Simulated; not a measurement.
# BaMg2N2: the cost of one run

Computed with an electronic-structure code (DFT PBE, scalar-relativistic, plane waves, PAW, unless a step's input says otherwise).

16 further runs of the same task are left out: 16 set aside as unsound or not needed.

### Step 1. The structure to begin with

The structure is trigonal, space group P-3m1 (No. 164). The conventional cell has a = 3.712 Å, b = 3.712 Å, c = 6.723 Å, α = 90.00°, β = 90.00°, γ = 120.00°. Ba (site symmetry -3m) is surrounded by 6 N at 2.91 Å and 6 Mg at 3.32 Å. Mg (site symmetry 3m) has 4 N at 2.22 to 2.23 Å as nearest neighbours. N (site symmetry 3m) is surrounded by 4 Mg at 2.22 to 2.23 Å and 3 Ba at 2.91 Å.

Coordinates:

```
Ba Mg N
1.0
     3.71174    0.00000    0.00000
    -1.85587    3.21446    0.00000
     0.00000    0.00000    6.72284
Ba Mg N
1 2 2
Direct
  0.00000 0.00000 0.50000
  0.66667 0.33333 0.12353
  0.33333 0.66667 0.87647
  0.66667 0.33333 0.79245
  0.33333 0.66667 0.20755
```

It goes back to an entry of the Materials Project, which need not be the stable form.

It is the result of an earlier relaxation at this level (volume 16.04 Å³/atom; gap on the mesh: 1.14 eV).

### Step 2. Plan of the line

The energy is mapped over two homogeneous strains (x along [1 0 0], y along [1 2 0], z along [0 0 1] of the conventional cell).

- strain +e along x and -e along y: 7 values from −15 to 15 %
- strain +e along z and -e/2 along x and y: 7 values from −7.00 to 7.00 %

Nothing else is relaxed (fractional coordinates fixed). Energies count from the relaxed crystal. Points are written as (first, second).

### Step 3. Point (−10 %, −7.00 %)

Contents of input.yaml:

```yaml
crystal:
  lattice:
    - [3.4704742781, 0.0, 0.0]
    - [-1.7352371391, 3.6484106288, 0.0]
    - [0.0, 0.0, 6.2522375871]
  atoms:
    - { symbol: Ba, position: [0.0, 0.0, 0.5] }
    - { symbol: Mg, position: [0.6666666667, 0.3333333333, 0.1235290771] }
    - { symbol: Mg, position: [0.3333333333, 0.6666666667, 0.8764709229] }
    - { symbol: "N", position: [0.6666666667, 0.3333333333, 0.7924480594] }
    - { symbol: "N", position: [0.3333333333, 0.6666666667, 0.2075519406] }
basis:
  ecutwfc: 520.0
kpoints:
  mp_grid: { grid: [9, 9, 4] }
hamiltonian:
  xc: pbe
scf:
  occupations: { method: gaussian, width: 0.05 }
output:
  forces: true
  stress: true
  eigenvalues: true
```

Run with:

```console
dft run input.yaml --threads 1 --pin off --max-ram 2048MiB --backend cpu --events-out ev --progress --plain --runs-dir out
```

Q: Estimate wall time and peak memory on 1 thread of AMD EPYC 7R43 (Zen 3), shared host.

About 9.6 s, with a peak of 0.54 GiB.
